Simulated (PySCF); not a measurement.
**C2H8GeO2: core binding energies at several levels of theory**

Aim: compute the core binding energies of C2H8GeO2 (`C[O][GeH2][O]C`) at several levels, and see how far they spread and what each costs.

Programs: PySCF 2.14.0, with density-fitted response routines of our own. Each step states its level of theory. These are calculated values for one molecule in the gas phase, unless marked as measured. Atoms count from 0, in the outputs and in this text.

### 1 The starting structure

13 atoms, charge 0, multiplicity 1; geometry from: GFN2-xTB. The atoms were then displaced at random by about 0.01 Å, so the start is not that level's minimum.

Bonds of the start (Å): C0–O1 1.38, O1–Ge2 1.74, Ge2–O3 1.80, O3–C4 1.39, C0–H5 1.10, C0–H6 1.10, C0–H7 1.09, Ge2–H8 1.52, Ge2–H9 1.49, C4–H10 1.10, C4–H11 1.09, C4–H12 1.11.

### 2 Geometry optimisation at PBE0-D3(BJ)/def2-SVP

The job: settings as JSON, then the geometry in Å.

```
{"job": {"xc": "PBE0", "basis": "def2-SVP", "d3": "d3bj", "grid": 1, "shake": 0.01, "kind": "geom"}, "charge": 0, "multiplicity": 1}
C     -1.953200     0.581520    -0.887160
O     -1.260810    -0.613010    -0.875620
Ge    -0.160200    -1.170340     0.350680
O      1.210450    -0.027800     0.572660
C      2.091930     0.410290    -0.410490
H     -1.331170     1.471380    -0.697340
H     -2.399910     0.706440    -1.886590
H     -2.760930     0.603820    -0.155550
H     -0.679540    -1.147630     1.776160
H      0.243810    -2.474500    -0.256750
H      2.632840     1.252860     0.043100
H      2.809160    -0.371220    -0.655480
H      1.563380     0.761340    -1.320910
```

Run with:

```bash
OMP_NUM_THREADS=1 python probes_run.py task.json out
```

This one command runs all jobs of the session in turn.

What it wrote:

```text
step   0  E = -2307.52950332  max force = 0.021304
step   1  E = -2307.53430990  max force = 0.004293
step   2  E = -2307.53480041  max force = 0.001608
step   3  E = -2307.53499369  max force = 0.002128
step   4  E = -2307.53503508  max force = 0.001010
step   5  E = -2307.53506562  max force = 0.000558
step   6  E = -2307.53508700  max force = 0.001361
step   7  E = -2307.53511336  max force = 0.001933
step   8  E = -2307.53514259  max force = 0.001811
step   9  E = -2307.53516742  max force = 0.000799
step  10  E = -2307.53517234  max force = 0.000171
optimisation converged
```

Wall time 1.7 min (1 thread of Arm Neoverse V1, shared host); peak memory 0.54 GiB.

Relaxation path:

```tsv
step	energy from step 0 (eV)	largest force component (eV/Å)
0	0.0000	1.0955
1	-0.1308	0.2208
2	-0.1441	0.0827
3	-0.1494	0.1094
4	-0.1505	0.0519
5	-0.1514	0.0287
6	-0.1519	0.0700
7	-0.1527	0.0994
8	-0.1535	0.0931
9	-0.1541	0.0411
10	-0.1543	0.0088
```

Distances of close pairs at the start and the end, largest changes first:

```tsv
bond	before (Å)	after (Å)	change (Å)
Ge2–H9	1.494	1.534	+0.040
O1–Ge2	1.739	1.775	+0.035
Ge2–O3	1.798	1.775	-0.023
C0–O1	1.381	1.401	+0.021
C4–H11	1.089	1.107	+0.019
C0–H7	1.090	1.107	+0.017
Ge2–H8	1.517	1.534	+0.017
O3–C4	1.391	1.402	+0.011
```

The end geometry stands in the next job.

```tsv
at the end point	value
rotational constants (GHz, main isotopes)	4.558, 2.467, 1.833
dipole moment (D)	0.09
```

### 3 X-ray photoelectron lines: SCAN, X2C

The job: settings as JSON, then the geometry in Å.

```
{"job": {"kind": "xps"}, "charge": 0, "multiplicity": 1}
C     -1.910197     0.680581    -0.906256
O     -1.176926    -0.503723    -1.060480
Ge    -0.195616    -1.127918     0.280332
O      1.102222     0.027175     0.642431
C      2.085337     0.308162    -0.316607
H     -1.258615     1.565624    -0.785131
H     -2.524750     0.831979    -1.807666
H     -2.594338     0.646528    -0.036002
H     -1.016965    -1.189088     1.574927
H      0.378005    -2.446592    -0.254656
H      2.806815     1.016982     0.119438
H      2.646562    -0.595359    -0.624430
H      1.664021     0.768642    -1.229211
```

With the program's defaults for keys left out, this is: delta-SCF UKS SCAN, pcX-2 on the ionised atom, pcseg-1 elsewhere, spin-free X2C.

What it wrote:

```text
ground state, core basis on atom 0 (C), 154 functions
  cycle   1  E = -2325.28842700  |g| = 8.58e-01
  cycle   2  E = -2324.74741797  |g| = 1.82e+00
  cycle   3  E = -2325.43461453  |g| = 1.06e-01
  cycle   4  E = -2325.43680278  |g| = 5.04e-02
  cycle   5  E = -2325.43732686  |g| = 1.71e-02
  cycle   6  E = -2325.43738756  |g| = 5.99e-03
  cycle   7  E = -2325.43739600  |g| = 2.20e-03
  cycle   8  E = -2325.43739654  |g| = 4.07e-04
  E(ground) = -2325.57950357 Eh
hole in C 1s of atom 0
  cycle   1  E = -2314.14948122  |g| = 1.50e+00
  cycle   2  E = -2311.43654784  |g| = 2.50e+00
  cycle   3  E = -2314.04070629  |g| = 1.22e+00
  cycle   4  E = -2314.63101147  |g| = 4.22e-01
  cycle   5  E = -2314.68822651  |g| = 1.79e-01
  cycle   6  E = -2314.69695126  |g| = 9.28e-02
  cycle   7  E = -2314.70027322  |g| = 2.09e-02
  cycle   8  E = -2314.70044223  |g| = 7.17e-03
  cycle   9  E = -2314.70047454  |g| = 2.38e-03
  cycle  10  E = -2314.70048020  |g| = 1.33e-03
  cycle  11  E = -2314.70048184  |g| = 4.91e-04
  E(ion) = -2314.84191784 Eh   <S^2> = 0.7721   hole on atom = 1.000   binding energy = 292.185 eV
ground state, core basis on atom 1 (O), 154 functions
  cycle   1  E = -2325.46843168  |g| = 1.02e-01
  cycle   2  E = -2325.46699592  |g| = 1.00e-01
  cycle   3  E = -2325.46808436  |g| = 6.62e-02
  cycle   4  E = -2325.46885109  |g| = 1.04e-02
  cycle   5  E = -2325.46887274  |g| = 2.84e-03
  cycle   6  E = -2325.46887738  |g| = 5.54e-04
  cycle   7  E = -2325.46887491  |g| = 1.01e-04
  E(ground) = -2325.60882824 Eh
hole in O 1s of atom 1
  cycle   1  E = -2304.87294927  |g| = 2.23e+00
  cycle   2  E = -2304.03766562  |g| = 2.40e+00
  cycle   3  E = -2305.51414813  |g| = 7.10e-01
  cycle   4  E = -2305.50890356  |g| = 7.03e-01
  cycle   5  E = -2305.70842309  |g| = 9.42e-02
  cycle   6  E = -2305.71188917  |g| = 1.88e-02
  cycle   7  E = -2305.71202602  |g| = 7.70e-03
  cycle   8  E = -2305.71205735  |g| = 1.58e-03
  cycle   9  E = -2305.71205717  |g| = 4.34e-04
  E(ion) = -2305.85199813 Eh   <S^2> = 0.7629   hole on atom = 1.000   binding energy = 537.611 eV
```

Run time: 16 s. Hardware: 1 thread of Arm Neoverse V1, shared host; peak memory 0.47 GiB.

Binding energies by hole, beside the orbital energy of the ground state; the difference holds orbital relaxation and, for a density functional, its self-interaction error:

```tsv
hole	stands for	environment	ΔSCF (eV)	−ε (eV)	⟨S²⟩
C1s on C0	C0, C4	methyl carbon bonded to O	292.18	274.8	0.772
O1s on O1	O1, O3	oxygen bonded to C, Ge	537.61	516.4	0.763
```

Each hole run stands for the others of its class of like atoms.

### 4 X-ray photoelectron lines: B3LYP, X2C

Settings changed since step 3:

```diff
@@ -1,2 +1,2 @@
-{"job": {"kind": "xps"}, "charge": 0, "multiplicity": 1}
+{"job": {"kind": "xps", "xc": "B3LYP"}, "charge": 0, "multiplicity": 1}
 C     -1.910197     0.680581    -0.906256
```

With the program's defaults for keys left out, this is: delta-SCF UKS B3LYP, pcX-2 on the ionised atom, pcseg-1 elsewhere, spin-free X2C.

What it wrote:

```text
ground state, core basis on atom 0 (C), 154 functions
  cycle   1  E = -2325.47144959  |g| = 8.93e-01
  cycle   2  E = -2325.05530579  |g| = 1.69e+00
  cycle   3  E = -2325.62807759  |g| = 6.62e-02
  cycle   4  E = -2325.62886851  |g| = 2.86e-02
  cycle   5  E = -2325.62901084  |g| = 1.39e-02
  cycle   6  E = -2325.62904831  |g| = 4.27e-03
  cycle   7  E = -2325.62905193  |g| = 6.80e-04
  cycle   8  E = -2325.62905103  |g| = 1.80e-04
  E(ground) = -2325.63251907 Eh
hole in C 1s of atom 0
  cycle   1  E = -2314.34400778  |g| = 1.50e+00
  cycle   2  E = -2312.78905990  |g| = 2.25e+00
  cycle   3  E = -2314.67491563  |g| = 7.08e-01
  cycle   4  E = -2314.81145347  |g| = 4.57e-01
  cycle   5  E = -2314.88612591  |g| = 7.56e-02
  cycle   6  E = -2314.88832059  |g| = 2.10e-02
  cycle   7  E = -2314.88851352  |g| = 6.69e-03
  cycle   8  E = -2314.88853431  |g| = 2.95e-03
  cycle   9  E = -2314.88853850  |g| = 1.38e-03
  cycle  10  E = -2314.88853984  |g| = 6.15e-04
  cycle  11  E = -2314.88854098  |g| = 1.21e-04
  E(ion) = -2314.89207442 Eh   <S^2> = 0.7611   hole on atom = 1.000   binding energy = 292.262 eV
ground state, core basis on atom 1 (O), 154 functions
  cycle   1  E = -2325.65908774  |g| = 7.11e-02
  cycle   2  E = -2325.65862578  |g| = 6.20e-02
  cycle   3  E = -2325.65903262  |g| = 3.90e-02
  cycle   4  E = -2325.65929315  |g| = 4.36e-03
  cycle   5  E = -2325.65929284  |g| = 1.42e-03
  cycle   6  E = -2325.65929387  |g| = 1.48e-04
  E(ground) = -2325.66256144 Eh
hole in O 1s of atom 1
  cycle   1  E = -2305.07778972  |g| = 2.24e+00
  cycle   2  E = -2304.57621695  |g| = 2.27e+00
  cycle   3  E = -2305.84122317  |g| = 4.47e-01
  cycle   4  E = -2305.83402499  |g| = 4.39e-01
  cycle   5  E = -2305.90942266  |g| = 4.90e-02
  cycle   6  E = -2305.91025715  |g| = 9.29e-03
  cycle   7  E = -2305.91029314  |g| = 2.92e-03
  cycle   8  E = -2305.91029708  |g| = 4.94e-04
  E(ion) = -2305.91352577 Eh   <S^2> = 0.7575   hole on atom = 1.000   binding energy = 537.399 eV
```

Wall time 24 s (1 thread of Arm Neoverse V1, shared host); peak memory 0.6 GiB.

The holes in one table. −ε is the ground-state orbital energy:

```tsv
hole	stands for	environment	ΔSCF (eV)	−ε (eV)	⟨S²⟩
C1s on C0	C0, C4	methyl carbon bonded to O	292.26	278.2	0.761
O1s on O1	O1, O3	oxygen bonded to C, Ge	537.40	520.7	0.758
```

Each hole run stands for the others of its class of like atoms.

### 5 Core holes by ΔSCF: PBE0, X2C

Settings changed since step 4:

```diff
@@ -1,2 +1,2 @@
-{"job": {"kind": "xps", "xc": "B3LYP"}, "charge": 0, "multiplicity": 1}
+{"job": {"kind": "xps", "xc": "PBE0"}, "charge": 0, "multiplicity": 1}
 C     -1.910197     0.680581    -0.906256
```

Level: delta-SCF UKS PBE0, pcX-2 on the ionised atom, pcseg-1 elsewhere, spin-free X2C.

What it wrote:

```text
ground state, core basis on atom 0 (C), 154 functions
  cycle   1  E = -2324.91220242  |g| = 8.10e-01
  cycle   2  E = -2324.65875611  |g| = 1.39e+00
  cycle   3  E = -2325.04194797  |g| = 5.24e-02
  cycle   4  E = -2325.04242917  |g| = 1.92e-02
  cycle   5  E = -2325.04249683  |g| = 9.91e-03
  cycle   6  E = -2325.04251417  |g| = 2.88e-03
  cycle   7  E = -2325.04251599  |g| = 5.08e-04
  cycle   8  E = -2325.04251579  |g| = 1.37e-04
  E(ground) = -2325.04536027 Eh
hole in C 1s of atom 0
  cycle   1  E = -2313.78094241  |g| = 1.50e+00
  cycle   2  E = -2313.02536436  |g| = 1.84e+00
  cycle   3  E = -2314.25278895  |g| = 4.07e-01
  cycle   4  E = -2314.28158345  |g| = 3.33e-01
  cycle   5  E = -2314.32296261  |g| = 5.57e-02
  cycle   6  E = -2314.32422807  |g| = 1.01e-02
  cycle   7  E = -2314.32428362  |g| = 3.63e-03
  cycle   8  E = -2314.32429564  |g| = 1.83e-03
  cycle   9  E = -2314.32429857  |g| = 7.94e-04
  cycle  10  E = -2314.32429854  |g| = 4.88e-04
  E(ion) = -2314.32718010 Eh   <S^2> = 0.7646   hole on atom = 1.000   binding energy = 291.657 eV
ground state, core basis on atom 1 (O), 154 functions
  cycle   1  E = -2325.07349515  |g| = 9.34e-02
  cycle   2  E = -2325.07317079  |g| = 5.56e-02
  cycle   3  E = -2325.07325988  |g| = 5.12e-02
  cycle   4  E = -2325.07370515  |g| = 4.12e-03
  cycle   5  E = -2325.07370915  |g| = 1.17e-03
  cycle   6  E = -2325.07370850  |g| = 1.96e-04
  E(ground) = -2325.07633727 Eh
hole in O 1s of atom 1
  cycle   1  E = -2304.50635441  |g| = 2.24e+00
  cycle   2  E = -2304.15177705  |g| = 2.15e+00
  cycle   3  E = -2305.28860924  |g| = 3.96e-01
  cycle   4  E = -2305.29557934  |g| = 3.41e-01
  cycle   5  E = -2305.34113843  |g| = 4.23e-02
  cycle   6  E = -2305.34175593  |g| = 7.40e-03
  cycle   7  E = -2305.34178006  |g| = 2.37e-03
  cycle   8  E = -2305.34178306  |g| = 5.16e-04
  cycle   9  E = -2305.34178274  |g| = 2.09e-04
  E(ion) = -2305.34434489 Eh   <S^2> = 0.7590   hole on atom = 1.000   binding energy = 536.935 eV
```

Run time: 22 s. Hardware: 1 thread of Arm Neoverse V1, shared host; peak memory 0.63 GiB.

Binding energies by hole, beside the orbital energy of the ground state; the difference holds orbital relaxation and, for a density functional, its self-interaction error:

```tsv
hole	stands for	environment	ΔSCF (eV)	−ε (eV)	⟨S²⟩
C1s on C0	C0, C4	methyl carbon bonded to O	291.66	279.5	0.765
O1s on O1	O1, O3	oxygen bonded to C, Ge	536.93	522.8	0.759
```

Each hole run stands for the others of its class of like atoms.

### 6 Core holes by ΔSCF: PBE, X2C

Settings changed since step 5:

```diff
@@ -1,2 +1,2 @@
-{"job": {"kind": "xps", "xc": "PBE0"}, "charge": 0, "multiplicity": 1}
+{"job": {"kind": "xps", "xc": "PBE"}, "charge": 0, "multiplicity": 1}
 C     -1.910197     0.680581    -0.906256
```

With the program's defaults for keys left out, this is: delta-SCF UKS PBE, pcX-2 on the ionised atom, pcseg-1 elsewhere, spin-free X2C.

What it wrote:

```text
ground state, core basis on atom 0 (C), 154 functions
  cycle   1  E = -2324.80091284  |g| = 9.53e-01
  cycle   2  E = -2323.72071406  |g| = 2.42e+00
  cycle   3  E = -2324.98348188  |g| = 1.27e-01
  cycle   4  E = -2324.98651967  |g| = 8.13e-02
  cycle   5  E = -2324.98779566  |g| = 3.08e-02
  cycle   6  E = -2324.98799127  |g| = 1.21e-02
  cycle   7  E = -2324.98802225  |g| = 2.05e-03
  cycle   8  E = -2324.98802181  |g| = 5.21e-04
  cycle   9  E = -2324.98802131  |g| = 7.62e-05
  E(ground) = -2324.99192700 Eh
hole in C 1s of atom 0
  cycle   1  E = -2313.73988417  |g| = 1.51e+00
  cycle   2  E = -2310.56963823  |g| = 2.70e+00
  cycle   3  E = -2313.42744828  |g| = 1.40e+00
  cycle   4  E = -2314.19906083  |g| = 4.71e-01
  cycle   5  E = -2314.26391225  |g| = 2.35e-01
  cycle   6  E = -2314.27896073  |g| = 1.25e-01
  cycle   7  E = -2314.28504695  |g| = 2.39e-02
  cycle   8  E = -2314.28527608  |g| = 5.58e-03
  cycle   9  E = -2314.28529183  |g| = 1.57e-03
  cycle  10  E = -2314.28529100  |g| = 4.20e-04
  E(ion) = -2314.28926062 Eh   <S^2> = 0.7617   hole on atom = 1.000   binding energy = 291.234 eV
ground state, core basis on atom 1 (O), 154 functions
  cycle   1  E = -2325.01788321  |g| = 1.17e-01
  cycle   2  E = -2325.01642886  |g| = 9.96e-02
  cycle   3  E = -2325.01645290  |g| = 9.90e-02
  cycle   4  E = -2325.01817455  |g| = 1.17e-02
  cycle   5  E = -2325.01819997  |g| = 3.15e-03
  cycle   6  E = -2325.01819828  |g| = 5.39e-04
  cycle   7  E = -2325.01820315  |g| = 1.53e-04
  E(ground) = -2325.02184938 Eh
hole in O 1s of atom 1
  cycle   1  E = -2304.45847809  |g| = 2.26e+00
  cycle   2  E = -2301.51564001  |g| = 3.17e+00
  cycle   3  E = -2304.62646703  |g| = 1.21e+00
  cycle   4  E = -2305.09595758  |g| = 7.20e-01
  cycle   5  E = -2305.26558092  |g| = 2.64e-01
  cycle   6  E = -2305.29338171  |g| = 8.05e-02
  cycle   7  E = -2305.29583648  |g| = 1.70e-02
  cycle   8  E = -2305.29595374  |g| = 2.53e-03
  cycle   9  E = -2305.29595836  |g| = 1.08e-03
  cycle  10  E = -2305.29595784  |g| = 1.94e-04
  E(ion) = -2305.29953175 Eh   <S^2> = 0.7572   hole on atom = 1.000   binding energy = 536.672 eV
```

It took 11 s on 1 thread of Arm Neoverse V1, shared host; peak memory 0.48 GiB.

Binding energies by hole, beside the orbital energy of the ground state; the difference holds orbital relaxation and, for a density functional, its self-interaction error:

```tsv
hole	stands for	environment	ΔSCF (eV)	−ε (eV)	⟨S²⟩
C1s on C0	C0, C4	methyl carbon bonded to O	291.23	270.2	0.762
O1s on O1	O1, O3	oxygen bonded to C, Ge	536.67	510.4	0.757
```

Each hole run stands for the others of its class of like atoms.

### 7 Core holes by ΔSCF: HF, X2C

Settings changed since step 6:

```diff
@@ -1,2 +1,2 @@
-{"job": {"kind": "xps", "xc": "PBE"}, "charge": 0, "multiplicity": 1}
+{"job": {"kind": "xps", "xc": "HF"}, "charge": 0, "multiplicity": 1}
 C     -1.910197     0.680581    -0.906256
```

Level: delta-SCF UKS HF, pcX-2 on the ionised atom, pcseg-1 elsewhere, spin-free X2C.

What it wrote:

```text
ground state, core basis on atom 0 (C), 154 functions
  cycle   1  E = -2322.41945948  |g| = 6.86e-01
  cycle   2  E = -2322.49709331  |g| = 4.17e-01
  cycle   3  E = -2322.52918532  |g| = 6.34e-02
  cycle   4  E = -2322.53031113  |g| = 1.36e-02
  cycle   5  E = -2322.53037208  |g| = 2.97e-03
  cycle   6  E = -2322.53037600  |g| = 8.90e-04
  cycle   7  E = -2322.53037652  |g| = 3.25e-04
  E(ground) = -2322.53037652 Eh
hole in C 1s of atom 0
  cycle   1  E = -2311.25026772  |g| = 1.48e+00
  cycle   2  E = -2311.60522541  |g| = 7.58e-01
  cycle   3  E = -2311.78580149  |g| = 1.20e-01
  cycle   4  E = -2311.79135047  |g| = 3.91e-02
  cycle   5  E = -2311.79221059  |g| = 1.88e-02
  cycle   6  E = -2311.79281022  |g| = 1.13e-02
  cycle   7  E = -2311.79316882  |g| = 4.63e-03
  cycle   8  E = -2311.79321478  |g| = 2.25e-03
  cycle   9  E = -2311.79322266  |g| = 8.47e-04
  cycle  10  E = -2311.79322404  |g| = 3.97e-04
  E(ion) = -2311.79322404 Eh   <S^2> = 0.7952   hole on atom = 1.000   binding energy = 292.173 eV
ground state, core basis on atom 1 (O), 154 functions
  cycle   1  E = -2322.56538938  |g| = 3.94e-02
  cycle   2  E = -2322.56553466  |g| = 1.04e-02
  cycle   3  E = -2322.56554932  |g| = 6.03e-03
  cycle   4  E = -2322.56555524  |g| = 6.15e-04
  cycle   5  E = -2322.56555542  |g| = 2.55e-04
  E(ground) = -2322.56555542 Eh
hole in O 1s of atom 1
  cycle   1  E = -2302.00570849  |g| = 2.21e+00
  cycle   2  E = -2302.51665974  |g| = 1.21e+00
  cycle   3  E = -2302.83173845  |g| = 1.10e-01
  cycle   4  E = -2302.83524515  |g| = 2.78e-02
  cycle   5  E = -2302.83565417  |g| = 1.55e-02
  cycle   6  E = -2302.83586449  |g| = 6.33e-03
  cycle   7  E = -2302.83591161  |g| = 2.08e-03
  cycle   8  E = -2302.83591702  |g| = 6.92e-04
  cycle   9  E = -2302.83591772  |g| = 2.61e-04
  E(ion) = -2302.83591772 Eh   <S^2> = 0.7702   hole on atom = 1.000   binding energy = 536.871 eV
```

It took 13 s on 1 thread of Arm Neoverse V1, shared host; peak memory 0.51 GiB.

The holes in one table. −ε is the ground-state orbital energy:

```tsv
hole	stands for	environment	ΔSCF (eV)	−ε (eV)	⟨S²⟩
C1s on C0	C0, C4	methyl carbon bonded to O	292.17	306.9	0.795
O1s on O1	O1, O3	oxygen bonded to C, Ge	536.87	559.5	0.770
```

Each hole run stands for the others of its class of like atoms.

### 8 Core-electron binding energies: SCAN, X2C

Settings changed since step 7:

```diff
@@ -1,2 +1,2 @@
-{"job": {"kind": "xps", "xc": "HF"}, "charge": 0, "multiplicity": 1}
+{"job": {"kind": "xps", "basis": "pcX-1"}, "charge": 0, "multiplicity": 1}
 C     -1.910197     0.680581    -0.906256
```

Level: delta-SCF UKS SCAN, pcX-1 on the ionised atom, pcseg-1 elsewhere, spin-free X2C.

What it wrote:

```text
ground state, core basis on atom 0 (C), 133 functions
  cycle   1  E = -2325.26897864  |g| = 8.53e-01
  cycle   2  E = -2324.74194333  |g| = 1.80e+00
  cycle   3  E = -2325.41360562  |g| = 1.00e-01
  cycle   4  E = -2325.41564846  |g| = 4.58e-02
  cycle   5  E = -2325.41608341  |g| = 1.62e-02
  cycle   6  E = -2325.41613962  |g| = 5.26e-03
  cycle   7  E = -2325.41614491  |g| = 2.03e-03
  cycle   8  E = -2325.41614720  |g| = 3.39e-04
  E(ground) = -2325.55823168 Eh
hole in C 1s of atom 0
  cycle   1  E = -2314.13168311  |g| = 1.49e+00
  cycle   2  E = -2311.47015791  |g| = 2.46e+00
  cycle   3  E = -2313.99666835  |g| = 1.24e+00
  cycle   4  E = -2314.61116206  |g| = 4.12e-01
  cycle   5  E = -2314.66601157  |g| = 1.80e-01
  cycle   6  E = -2314.67508603  |g| = 9.36e-02
  cycle   7  E = -2314.67849756  |g| = 1.93e-02
  cycle   8  E = -2314.67864828  |g| = 5.91e-03
  cycle   9  E = -2314.67867273  |g| = 2.05e-03
  cycle  10  E = -2314.67867768  |g| = 1.12e-03
  cycle  11  E = -2314.67867638  |g| = 4.01e-04
  E(ion) = -2314.82016975 Eh   <S^2> = 0.7715   hole on atom = 1.000   binding energy = 292.198 eV
ground state, core basis on atom 1 (O), 133 functions
  cycle   1  E = -2325.41958312  |g| = 4.05e-02
  cycle   2  E = -2325.41930564  |g| = 4.80e-02
  cycle   3  E = -2325.41989608  |g| = 9.83e-03
  cycle   4  E = -2325.41990068  |g| = 8.54e-03
  cycle   5  E = -2325.41991479  |g| = 6.55e-04
  cycle   6  E = -2325.41991661  |g| = 3.06e-04
  E(ground) = -2325.55973901 Eh
hole in O 1s of atom 1
  cycle   1  E = -2304.83098302  |g| = 2.23e+00
  cycle   2  E = -2304.00213455  |g| = 2.37e+00
  cycle   3  E = -2305.45150107  |g| = 7.24e-01
  cycle   4  E = -2305.47169231  |g| = 6.76e-01
  cycle   5  E = -2305.65466769  |g| = 9.39e-02
  cycle   6  E = -2305.65813107  |g| = 1.74e-02
  cycle   7  E = -2305.65824385  |g| = 7.71e-03
  cycle   8  E = -2305.65827586  |g| = 1.44e-03
  cycle   9  E = -2305.65827785  |g| = 3.89e-04
  E(ion) = -2305.79914024 Eh   <S^2> = 0.7622   hole on atom = 1.000   binding energy = 537.713 eV
```

Run time: 14 s. Hardware: 1 thread of Arm Neoverse V1, shared host; peak memory 0.4 GiB.

Binding energies by hole, beside the orbital energy of the ground state; the difference holds orbital relaxation and, for a density functional, its self-interaction error:

```tsv
hole	stands for	environment	ΔSCF (eV)	−ε (eV)	⟨S²⟩
C1s on C0	C0, C4	methyl carbon bonded to O	292.20	274.7	0.772
O1s on O1	O1, O3	oxygen bonded to C, Ge	537.71	516.2	0.762
```

Each hole run stands for the others of its class of like atoms.

(Continued in part 2 of 2.)
